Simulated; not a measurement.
# MnNi3: the cost of one run

Method: DFT PBE, scalar-relativistic, plane waves, PAW.

## (1) The system as given

It takes space group Pm-3m (No. 221, cubic). The conventional cell has a = 3.566 Å, b = 3.566 Å, c = 3.566 Å, α = 90.00°, β = 90.00°, γ = 90.00°. Around Mn (site symmetry m-3m) lie 12 Ni at 2.52 Å. Ni (site symmetry 4/mmm) is surrounded by 4 Mn at 2.52 Å and 8 Ni at 2.52 Å.

As a file:

```xyz
4
Lattice="3.5657 0.0000 0.0000 0.0000 3.5657 0.0000 0.0000 0.0000 3.5657" Properties=species:S:1:pos:R:3 pbc="T T T"
Mn    0.0000    0.0000    0.0000
Ni    0.0000    1.7828    1.7828
Ni    1.7828    0.0000    1.7828
Ni    1.7828    1.7828    0.0000
```

This cell comes from an earlier session at PBE: 11.334 Å³/atom at -0.01 GPa, on a 12×12×12 mesh.

## (2) Field gradients and densities at the nuclei

input.yaml

```yaml
crystal:
  lattice:
    - [3.5656863898, 0.0, 0.0]
    - [0.0, 3.5656863898, 0.0]
    - [0.0, 0.0, 3.5656863898]
  atoms:
    - { symbol: Mn, position: [0.0, 0.0, 0.0], spin: 3.48 }
    - { symbol: Ni, position: [0.0, 0.5, 0.5], spin: 0.64 }
    - { symbol: Ni, position: [0.5, 0.0, 0.5], spin: 0.64 }
    - { symbol: Ni, position: [0.5, 0.5, 0.0], spin: 0.64 }
basis:
  ecutwfc: 420
  ecutrho_ratio: 4
kpoints:
  mp_grid: { grid: [12, 12, 12] }
hamiltonian:
  xc: pbe
scf:
  occupations: { method: gaussian, width: 0.05 }
  lower_state_search: "off"
output:
  forces: true
  stress: true
  eigenvalues: true
  populations: true
  efg:
    contact_densities: true
    quadrupole_moments_barn: { Mn: 0.33, Ni: 0.162 }
magnetization:
  spin_polarized: true
checkpoint:
  read: start.run
  write: ck
  compress: false
  write_wavefunctions: false
  write_every: 100000
```

It reads its starting density from start.run, saved by an earlier run on this cell.

Launch:

```bash
$ dft run input.yaml --threads 2 --pin off --max-ram 5120MiB --backend cpu --events-out ev --progress --plain --runs-dir out
```

Q: Estimate wall time and peak memory on 2 threads of Arm Neoverse V1, shared host.

About 8.9 s, with a peak of 0.56 GiB.
